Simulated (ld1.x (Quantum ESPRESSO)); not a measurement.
**Pseudopotential generation for neodymium: TM, PBEsol**

Task: generate the file, and judge it by its errors in other configurations, its logarithmic derivatives, its ghosts and its cutoff.

The numbers are computed with ld1.x (Quantum ESPRESSO) 7.5 (PBEsol, scalar-relativistic, spin-unpolarised reference atom).

**1. Settings**

Typed settings, in words:

```
element                 : neodymium (Nd, Z = 60)
type                    : norm-conserving Troullier–Martins (Kleinman–Bylander form)
frozen core             : [Xe]
valence charge          : 6
reference configuration : 4f4 5d0 6s2 6p0
partial waves           : 6p (bound, empty): rc 4.20 bohr; 5d (bound, empty): rc 2.15 bohr; 4f (bound): rc 0.80 bohr; 6s (bound): rc 3.20 bohr
local potential         : the s channel
core correction         : Bessel-smoothed model core inside 0.80 bohr
```

The outer shells as boxes (Hund's rule for the drawing; the calculation is spin-unpolarised):

```
[Xe] core
4f [↑ ][↑ ][↑ ][↑ ][  ][  ][  ]
5d [  ][  ][  ][  ][  ]
6s [↑↓]
6p [  ][  ][  ]
```

The nodes and maxima of the atom's own shells, from an earlier all-electron run, set the scale for the radii.

All-electron outer shells of the reference configuration (PBEsol, scalar-relativistic, ld1.x):

```tsv
shell	level (eV)	outermost node (bohr)	outermost maximum (bohr)
5s	-40.49	0.72	1.32
5p	-22.10	0.77	1.50
6s	-3.52	1.77	3.78
5d	-1.93	0.88	2.24
4f	-1.79	–	0.67
6p	-1.22	2.14	5.04
```

**2. Generation**

Input file Nd.in:

```
 &input
   title='Nd', zed=60., rel=1, dft='PBESOL', iswitch=3,
   config='[Xe] 4f4 5d0 6s2 6p0',
   nld=4, rlderiv=4.55, eminld=-2.0, emaxld=5.0, deld=0.02
 /
 &inputp
   pseudotype=2, tm=.true., lloc=0,
   nlcc=.true., new_core_ps=.true., rcore=0.80,
   file_pseudopw='Nd.UPF', file_wfcaegen='ae.wfc', file_wfcncgen='nc.wfc', file_beta='beta', file_chi='chi'
 /
4
6P  2  1   0.00   0.00  4.20  4.20  0.0
5D  3  2   0.00   0.00  2.15  2.15  0.0
4F  4  3   4.00   0.00  0.80  0.80  0.0
6S  1  0   2.00   0.00  3.20  3.20  0.0
 &test
   configts(1)='4f4 5d0 6s2 6p0'
 /
```

Command:

```
ld1.x < Nd.in > Nd.out
```

What the program wrote to Nd.out (without the banner and most projector matrices):

```text
     Program LD1 v.7.5
     --------------------------- All-electron run ----------------------------

     Nd
     scalar relativistic calculation

     atomic number is 60.00
     dft =PBESOL   lsd =0 sic =0 latt =0  beta=0.20 tr2=1.0E-14
     Exchange-correlation= PBESOL
                           (   1   4  10   8   0   0   0)
     mesh =1257 r(mesh) = 100.04854 a.u. xmin = -7.00 dx = 0.01250
     1 Ry =  13.60569312 eV, c = 137.03599908

     n l     nl                  e(Ry)          e(Ha)          e(eV)
     1 0     1S 1( 2.00)     -3188.7072     -1594.3536    -43384.5722
     2 0     2S 1( 2.00)      -515.7742      -257.8871     -7017.4660
     2 1     2P 1( 6.00)      -461.1226      -230.5613     -6273.8919
     3 0     3S 1( 2.00)      -111.8826       -55.9413     -1522.2398
     3 1     3P 1( 6.00)       -94.6497       -47.3249     -1287.7753
     4 0     4S 1( 2.00)       -22.2330       -11.1165      -302.4951
     4 1     4P 1( 6.00)       -16.5884        -8.2942      -225.6970
     3 2     3D 1(10.00)       -70.7331       -35.3665      -962.3723
     5 0     5S 1( 2.00)        -2.9759        -1.4879       -40.4886
     5 1     5P 1( 6.00)        -1.6241        -0.8120       -22.0968
     4 2     4D 1(10.00)        -8.5677        -4.2839      -116.5699
     4 3     4F 1( 4.00)        -0.1313        -0.0656        -1.7861
     5 2     5D 1( 0.00)        -0.1420        -0.0710        -1.9323
     6 0     6S 1( 2.00)        -0.2587        -0.1294        -3.5199
     6 1     6P 1( 0.00)        -0.0894        -0.0447        -1.2164

     final scf error:  3.2E-15 reached in  36 iterations

     Etot =  -19240.940559 Ry,   -9620.470279 Ha, -261786.332642 eV

     Ekin =   20478.088170 Ry,   10239.044085 Ha,  278618.583385 eV
     Encl =  -46739.732099 Ry,  -23369.866050 Ha, -635926.451591 eV
     Eh   =    7457.887159 Ry,    3728.943579 Ha,  101469.724029 eV
     Exc  =    -437.183789 Ry,    -218.591894 Ha,   -5948.188465 eV

     normalization and overlap integrals

     s(1S/1S) =  1.000000  <r> =   0.0236  <r2> =    0.0008  r(max) =   0.0151
     s(2S/2S) =  1.000000  <r> =   0.1010  <r2> =    0.0120  r(max) =   0.0857
     s(2P/2P) =  1.000000  <r> =   0.0888  <r2> =    0.0096  r(max) =   0.0693
     s(3S/3S) =  1.000000  <r> =   0.2664  <r2> =    0.0811  r(max) =   0.2449
     s(3P/3P) =  1.000000  <r> =   0.2646  <r2> =    0.0811  r(max) =   0.2389
     s(4S/4S) =  1.000000  <r> =   0.6074  <r2> =    0.4164  r(max) =   0.5659
     s(4P/4P) =  1.000000  <r> =   0.6433  <r2> =    0.4707  r(max) =   0.5875
     s(3D/3D) =  1.000000  <r> =   0.2418  <r2> =    0.0688  r(max) =   0.1956
     s(5S/5S) =  1.000000  <r> =   1.4723  <r2> =    2.4392  r(max) =   1.3240
     s(5P/5P) =  1.000000  <r> =   1.7290  <r2> =    3.4006  r(max) =   1.5003
     s(4D/4D) =  1.000000  <r> =   0.7073  <r2> =    0.5807  r(max) =   0.6176
     s(4F/4F) =  1.000001  <r> =   1.1288  <r2> =    1.8389  r(max) =   0.6657
     s(5D/5D) =  1.000000  <r> =   3.3084  <r2> =   13.6163  r(max) =   2.2382
     s(6S/6S) =  1.000000  <r> =   4.4142  <r2> =   22.0900  r(max) =   3.7835
     s(6P/6P) =  1.000000  <r> =   6.0693  <r2> =   42.3072  r(max) =   5.0438

     ------------------------ End of All-electron run ------------------------

     --------------------- Generating NC pseudopotential ---------------------

      Generating local pot.: lloc=0, matching radius rcloc =   3.2000

      Computing core charge for nlcc:

       r > 0.80 : true rho core
      Core charge pseudized with two Bessel functions
      Integrated core pseudo-charge :  35.53

      Wfc   6P  rcut= 4.181  Using Troullier-Martins method

      Wfc   5D  rcut= 2.129  Using Troullier-Martins method

      Wfc   4F  rcut= 0.803  Using Troullier-Martins method

     ------------------- End of pseudopotential generation -------------------

     [... the all-electron block is printed once more ...]


     Computing logarithmic derivative in   4.53545
     Computing logarithmic derivative in   4.53545
     Computing the partial wave expansion
       no projector for channel:   0
     R is outside the sphere for l=    1 j= 0.00
     R is outside the sphere for l=    2 j= 0.00
     R is outside the sphere for l=    3 j= 0.00

     ---------------------- Testing the pseudopotential ----------------------

     Nd
     scalar relativistic calculation

     atomic number is 60.00   valence charge is  6.00
     dft =PBESOL   lsd =0 sic =0 latt =0  beta=0.20 tr2=1.0E-14
     mesh =1257 r(mesh) = 100.04854 xmin = -7.00 dx = 0.01250

     n l     nl             e AE (Ry)        e PS (Ry)    De AE-PS (Ry)
     4 3     4F   1( 4.00)       -0.13127       -0.13075       -0.00052
     3 2     5D   1( 0.00)       -0.14202       -0.14202       -0.00000
     1 0     6S   1( 2.00)       -0.25871       -0.25871       -0.00000
     2 1     6P   1( 0.00)       -0.08940       -0.08940       -0.00000

     eps = 6.0E-15  iter = 13

     Etot =  -19240.940559 Ry,   -9620.470279 Ha, -261786.332642 eV
     Etotps =  -124.505120 Ry,     -62.252560 Ha,   -1693.978449 eV

     Ekin =     103.960504 Ry,      51.980252 Ha,    1414.454708 eV
     Encl =     -23.825049 Ry,     -11.912525 Ha,    -324.156307 eV
     Ehrt =      18.518214 Ry,       9.259107 Ha,     251.953143 eV
     Ecxc =    -117.117684 Ry,     -58.558842 Ha,   -1593.467274 eV
     (Ecc =    -105.283937 Ry,     -52.641968 Ha,   -1432.460936 eV)
     Epseu=    -106.041104 Ry,     -53.020552 Ha,   -1442.762719 eV

     ---------------------- End of pseudopotential test ----------------------
```

Run time: 2.2 s. Hardware: 1 thread of Neoverse-V1, shared host. (Generation and the later configuration tests together.)

All-electron and pseudo partial waves u(r) = r·R(r), from the program's wave files:

```tsv
r (bohr)	5d AE	5d PS	4f AE	4f PS
0.210	0.1126	0.0030	0.2930	0.1699
0.420	-0.1881	0.0228	0.7860	0.8151
0.630	-0.2083	0.0705	0.9501	0.9588
0.840	-0.0392	0.1478	0.9073	0.9073
1.050	0.1564	0.2459	0.7984	0.7984
1.260	0.3175	0.3489	0.6826	0.6826
1.470	0.4325	0.4398	0.5776	0.5776
1.680	0.5063	0.5072	0.4874	0.4874
1.890	0.5479	0.5479	0.4117	0.4117
2.100	0.5661	0.5661	0.3487	0.3487
2.310	0.5681	0.5681	0.2967	0.2967
2.520	0.5594	0.5594	0.2537	0.2537
2.730	0.5441	0.5441	0.2182	0.2182
2.940	0.5249	0.5249	0.1888	0.1888
3.150	0.5036	0.5036	0.1645	0.1645
3.360	0.4815	0.4815	0.1442	0.1442
3.570	0.4590	0.4590	0.1271	0.1271
3.780	0.4364	0.4364	0.1125	0.1125
3.990	0.4139	0.4139	0.1001	0.1001
4.200	0.3916	0.3916	0.0893	0.0893
4.410	0.3698	0.3698	0.0799	0.0799
4.620	0.3484	0.3484	0.0717	0.0717
4.830	0.3276	0.3276	0.0644	0.0644
5.040	0.3073	0.3073	0.0580	0.0580
5.250	0.2877	0.2877	0.0522	0.0522
5.460	0.2689	0.2689	0.0471	0.0471
```

**3. Testing the new file in other configurations**

Input file Nd.test.in:

```
 &input
   title='Nd', zed=60., rel=1, dft='PBESOL', iswitch=2,
   config='[Xe] 4f4 5d0 6s2 6p0'
 /
 &test
   file_pseudo='Nd.UPF', nconf=8,
   configts(1)='4f4 5d0 6s2 6p0',
   configts(2)='4f4 5d0 6s1 6p0',
   configts(3)='4f4 5d0 6s0 6p0',
   configts(4)='4f3 5d0 6s0 6p0',
   configts(5)='4f4 5d1 6s0 6p0',
   configts(6)='4f4 5d0 6s0 6p2',
   configts(7)='4f4 5d0.5 6s1.5 6p0',
   configts(8)='4f4 5d0 6s1 6p1'
 /
```

Command:

```
ld1.x < Nd.test.in > Nd.test.out
```

Nd.test.out, the pseudopotential blocks, each with the warnings that came before it:

```text
     ---------------------- Testing the pseudopotential ----------------------

     Nd
     scalar relativistic calculation

     atomic number is 60.00   valence charge is  6.00
     dft =PBESOL   lsd =0 sic =0 latt =0  beta=0.20 tr2=1.0E-14
     mesh =1257 r(mesh) = 100.04854 xmin = -7.00 dx = 0.01250

     n l     nl             e AE (Ry)        e PS (Ry)    De AE-PS (Ry)
     4 3     4F   1( 4.00)       -0.13127       -0.13075       -0.00052
     3 2     5D   1( 0.00)       -0.14202       -0.14202       -0.00000
     1 0     6S   1( 2.00)       -0.25871       -0.25871        0.00000
     2 1     6P   1( 0.00)       -0.08940       -0.08940       -0.00000

     eps = 9.3E-15  iter = 14

     Etot =  -19240.940559 Ry,   -9620.470279 Ha, -261786.332642 eV
     Etotps =  -124.505120 Ry,     -62.252560 Ha,   -1693.978458 eV

     Ekin =     103.960501 Ry,      51.980251 Ha,    1414.454679 eV
     Encl =     -23.825049 Ry,     -11.912524 Ha,    -324.156304 eV
     Ehrt =      18.518214 Ry,       9.259107 Ha,     251.953137 eV
     Ecxc =    -117.117684 Ry,     -58.558842 Ha,   -1593.467272 eV
     (Ecc =    -105.283937 Ry,     -52.641968 Ha,   -1432.460936 eV)
     Epseu=    -106.041102 Ry,     -53.020551 Ha,   -1442.762699 eV

     ---------------------- End of pseudopotential test ----------------------

     ---------------------- Testing the pseudopotential ----------------------

     Nd
     [...]
     n l     nl             e AE (Ry)        e PS (Ry)    De AE-PS (Ry)
     4 3     4F   1( 4.00)       -0.56565       -0.56159       -0.00406
     3 2     5D   1( 0.00)       -0.53851       -0.53976        0.00125
     1 0     6S   1( 1.00)       -0.60250       -0.60390        0.00140
     2 1     6P   1( 0.00)       -0.38282       -0.38339        0.00057

     eps = 2.2E-15  iter = 10

     Etot =  -19240.513031 Ry,   -9620.256516 Ha, -261780.515835 eV
     Etotps =  -124.077009 Ry,     -62.038504 Ha,   -1688.153702 eV
     dEtot_ae =       0.427527 Ry
     dEtot_ps =       0.428112 Ry,   Delta E=      -0.000584 Ry

     [...]
     ---------------------- End of pseudopotential test ----------------------

     ---------------------- Testing the pseudopotential ----------------------

     Nd
     [...]
     n l     nl             e AE (Ry)        e PS (Ry)    De AE-PS (Ry)
     4 3     4F   1( 4.00)       -1.07310       -1.07882        0.00572  !
     3 2     5D   1( 0.00)       -0.99284       -1.00381        0.01096  !
     1 0     6S   1( 0.00)       -0.97246       -0.98389        0.01144  !
     2 1     6P   1( 0.00)       -0.69662       -0.70668        0.01005  !

     eps = 5.9E-15  iter =  9

     Etot =  -19239.727324 Ry,   -9619.863662 Ha, -261769.825735 eV
     Etotps =  -123.286087 Ry,     -61.643044 Ha,   -1677.392671 eV
     dEtot_ae =       1.213235 Ry
     dEtot_ps =       1.219033 Ry,   Delta E=      -0.005798 Ry

     [...]
     ---------------------- End of pseudopotential test ----------------------

     Warning: n=4, l=3 expected 0 nodes, found 1
     ---------------------- Testing the pseudopotential ----------------------

     Nd
     [...]
     n l     nl             e AE (Ry)        e PS (Ry)    De AE-PS (Ry)
     4 3     4F   1( 3.00)       -2.26620       -2.63398        0.36777  !
     3 2     5D   1( 0.00)       -1.76973       -1.86122        0.09149  !
     1 0     6S   1( 0.00)       -1.55530       -1.62698        0.07169  !
     2 1     6P   1( 0.00)       -1.19944       -1.24147        0.04203  !

     eps = 5.7E-17  iter =  7

     Etot =  -19238.074418 Ry,   -9619.037209 Ha, -261747.336810 eV
     Etotps =  -121.455762 Ry,     -60.727881 Ha,   -1652.489821 eV
     dEtot_ae =       2.866141 Ry
     dEtot_ps =       3.049359 Ry,   Delta E=      -0.183218 Ry

     [...]
     ---------------------- End of pseudopotential test ----------------------

     ---------------------- Testing the pseudopotential ----------------------

     Nd
     [...]
     n l     nl             e AE (Ry)        e PS (Ry)    De AE-PS (Ry)
     4 3     4F   1( 4.00)       -0.43461       -0.40422       -0.03038  !
     3 2     5D   1( 1.00)       -0.44653       -0.44248       -0.00406
     1 0     6S   1( 0.00)       -0.53465       -0.53710        0.00245
     2 1     6P   1( 0.00)       -0.33052       -0.33427        0.00375

     eps = 4.2E-15  iter =  9

     Etot =  -19240.436679 Ry,   -9620.218339 Ha, -261779.477004 eV
     Etotps =  -123.996956 Ry,     -61.998478 Ha,   -1687.064538 eV
     dEtot_ae =       0.503880 Ry
     dEtot_ps =       0.508164 Ry,   Delta E=      -0.004284 Ry

     [...]
     ---------------------- End of pseudopotential test ----------------------

     ---------------------- Testing the pseudopotential ----------------------

     Nd
     [...]
     n l     nl             e AE (Ry)        e PS (Ry)    De AE-PS (Ry)
     4 3     4F   1( 4.00)       -0.29981       -0.30998        0.01018  !
     3 2     5D   1( 0.00)       -0.26928       -0.27612        0.00684  !
     1 0     6S   1( 0.00)       -0.34653       -0.34915        0.00263
     2 1     6P   1( 2.00)       -0.16321       -0.16291       -0.00030

     eps = 9.0E-15  iter = 16

     Etot =  -19240.588368 Ry,   -9620.294184 Ha, -261781.540843 eV
     Etotps =  -124.150201 Ry,     -62.075100 Ha,   -1689.149532 eV
     dEtot_ae =       0.352191 Ry
     dEtot_ps =       0.354920 Ry,   Delta E=      -0.002729 Ry

     [...]
     ---------------------- End of pseudopotential test ----------------------

     ---------------------- Testing the pseudopotential ----------------------

     Nd
     [...]
     n l     nl             e AE (Ry)        e PS (Ry)    De AE-PS (Ry)
     4 3     4F   1( 4.00)       -0.08694       -0.07720       -0.00974  !
     3 2     5D   1( 0.50)       -0.11530       -0.11374       -0.00156
     1 0     6S   1( 1.50)       -0.24178       -0.24236        0.00058
     2 1     6P   1( 0.00)       -0.08086       -0.08187        0.00102

     eps = 5.5E-15  iter = 14

     Etot =  -19240.879667 Ry,   -9620.439834 Ha, -261785.504171 eV
     Etotps =  -124.443629 Ry,     -62.221814 Ha,   -1693.141823 eV
     dEtot_ae =       0.060891 Ry
     dEtot_ps =       0.061492 Ry,   Delta E=      -0.000600 Ry

     [...]
     ---------------------- End of pseudopotential test ----------------------

     ---------------------- Testing the pseudopotential ----------------------

     Nd
     [...]
     n l     nl             e AE (Ry)        e PS (Ry)    De AE-PS (Ry)
     4 3     4F   1( 4.00)       -0.21861       -0.22176        0.00315
     3 2     5D   1( 0.00)       -0.20897       -0.21153        0.00256
     1 0     6S   1( 1.00)       -0.30684       -0.30770        0.00086
     2 1     6P   1( 1.00)       -0.13074       -0.13039       -0.00035

     eps = 5.4E-15  iter = 13

     Etot =  -19240.767931 Ry,   -9620.383965 Ha, -261783.983914 eV
     Etotps =  -124.331856 Ry,     -62.165928 Ha,   -1691.621078 eV
     dEtot_ae =       0.172628 Ry
     dEtot_ps =       0.173264 Ry,   Delta E=      -0.000636 Ry

     [...]
     ---------------------- End of pseudopotential test ----------------------
```

The tests as a table, with energies relative to 4f4 5d0 6s2 6p0. A star marks tests that logged a warning.

| valence configuration | charge | ΔE all-electron (eV) | error AE − PS (meV) |
| --- | --- | --- | --- |
| 4f4 5d0 6s1 6p0 | +1 | 5.817 | -7.9 |
| 4f4 5d0 6s0 6p0 | +2 | 16.507 | -79 |
| 4f3 5d0 6s0 6p0 * | +3 | 38.996 | -2493 |
| 4f4 5d1 6s0 6p0 | +1 | 6.856 | -58 |
| 4f4 5d0 6s0 6p2 | 0 | 4.792 | -37 |
| 4f4 5d0.5 6s1.5 6p0 | 0 | 0.828 | -8.2 |
| 4f4 5d0 6s1 6p1 | 0 | 2.349 | -8.7 |

**4. Scattering by logarithmic derivatives**

Taken from the files of the generation run. The phase is arctan(r·u′/u) with u = r·R, unwrapped, with energies in Ry. A pole is an energy at which the radial function vanishes at the test radius. The pseudo phase is shifted by a multiple of π to meet the all-electron one at the reference energy. Levels narrower than the energy grid can be missing from the poles. The last column is the largest difference on the grid between −1 and +1 Ry.

```tsv
channel	radius (bohr)	reference (Ry)	poles AE	poles PS	window around the reference with phases within 0.05 rad (Ry)	largest difference near zero (rad)
s	4.54	-0.26	0.29, 3.17	0.27, 2.02, 4.36	below 0.8	0.086
p	4.54	-0.09	-1.61, 0.86, 3.93	0.77, 3.17	-1.6 to 1.0	0.035
d	4.54	-0.14	0.02, 2.00	0.03, 2.34	below 0.5	0.503
f	4.54	-0.13	-0.13, 1.46, 3.81	-0.13, 1.98	not even at the reference energy	0.569
```

Phases (rad) along the scan:

```tsv
E (Ry)	f AE	f PS	p AE	p PS
-2.00	1.424	1.424	1.397	-1.740
-1.52	1.406	1.406	-1.745	-1.769
-1.04	1.379	1.379	-1.815	-1.821
-0.56	1.331	1.333	-1.944	-1.948
-0.08	-1.830	-1.820	-2.761	-2.761
0.40	-2.258	-2.148	-4.495	-4.514
0.88	-4.284	-3.861	-4.716	-4.752
1.36	-4.678	-4.542	-4.834	-4.948
1.84	-4.837	-4.687	-5.049	-6.661
2.32	-5.286	-4.767	-6.895	-7.678
2.80	-7.546	-4.854	-7.659	-7.803
3.28	-7.771	-5.053	-7.780	-7.867
3.76	-7.848	-6.760	-7.838	-7.931
4.24	-7.907	-7.627	-7.880	-8.077
4.72	-7.991	-7.756	-7.926	-10.406
```

**5. Cutoff and ghost test in a Bessel basis**

This step uses the generator's waves and projectors in a separate script. Basis: spherical Bessel functions vanishing at 20 bohr, q² up to the cutoff; potential fixed at the reference.

All-electron valence levels (Ry): 6p -0.0894, 5d -0.1420, 4f -0.1313, 6s -0.2587. The lowest levels of each channel (Ry) by cutoff; the last column sums, over occupied levels, occupation times the distance from the level at 400 Ry. A positive value at high cutoff is not a bound level.

```tsv
cutoff (Ry)	p #1	d #1	f #1	s #1	Σ f·Δε (mRy)
8	-0.0893	-0.1171	0.0914	-0.2584	887.0
15	-0.0893	-0.1416	0.0914	-0.2586	886.5
25	-0.0893	-0.1420	0.0914	-0.2587	886.3
40	-0.0893	-0.1420	0.0914	-0.2587	886.3
55	-0.0893	-0.1420	0.0914	-0.2587	886.3
90	-0.0893	-0.1420	0.0914	-0.2587	886.3
120	-0.0893	-0.1420	0.0914	-0.2587	886.2
180	-0.0893	-0.1420	0.0913	-0.2587	886.0
260	-0.0893	-0.1420	-0.0095	-0.2587	482.4
400	-0.0893	-0.1420	-0.1302	-0.2587	0.0
```

The sum stays within 10 mRy only somewhere over 300 Ry and within 1 mRy only somewhere over 300 Ry. The sum leaves out empty levels, which can need more. Ghost test: no level below the all-electron spectrum of its channel (p, d, f, s tested).

**6. Results**

| quantity | value |
| --- | --- |
| cutoffs for 10 and 1 mRy, occupied levels | over 300 Ry and over 300 Ry |
| bound ghosts | none found |
| largest test error (AE − PS) | -2493 meV, for 4f3 5d0 6s0 6p0 (this test logged a warning) |
| largest phase difference near zero energy, channels read | 0.569 rad |

**Reading.** The worst unpolarised test, 4f3 5d0 6s0 6p0, is off by 2493 meV on 39.0 eV; by total energies transferability rates as poor. It counts as very hard, with over 300 Ry needed at the looser tolerance. The slowest occupied level is 4f: taken alone it needs over 300 Ry to come within 1 mRy, against 8 Ry for 6s. No bound ghost shows below the valence levels. Near zero energy the largest phase difference among the channels read is 0.57 rad, in the f channel. All of this concerns the isolated atom, not yet a solid.
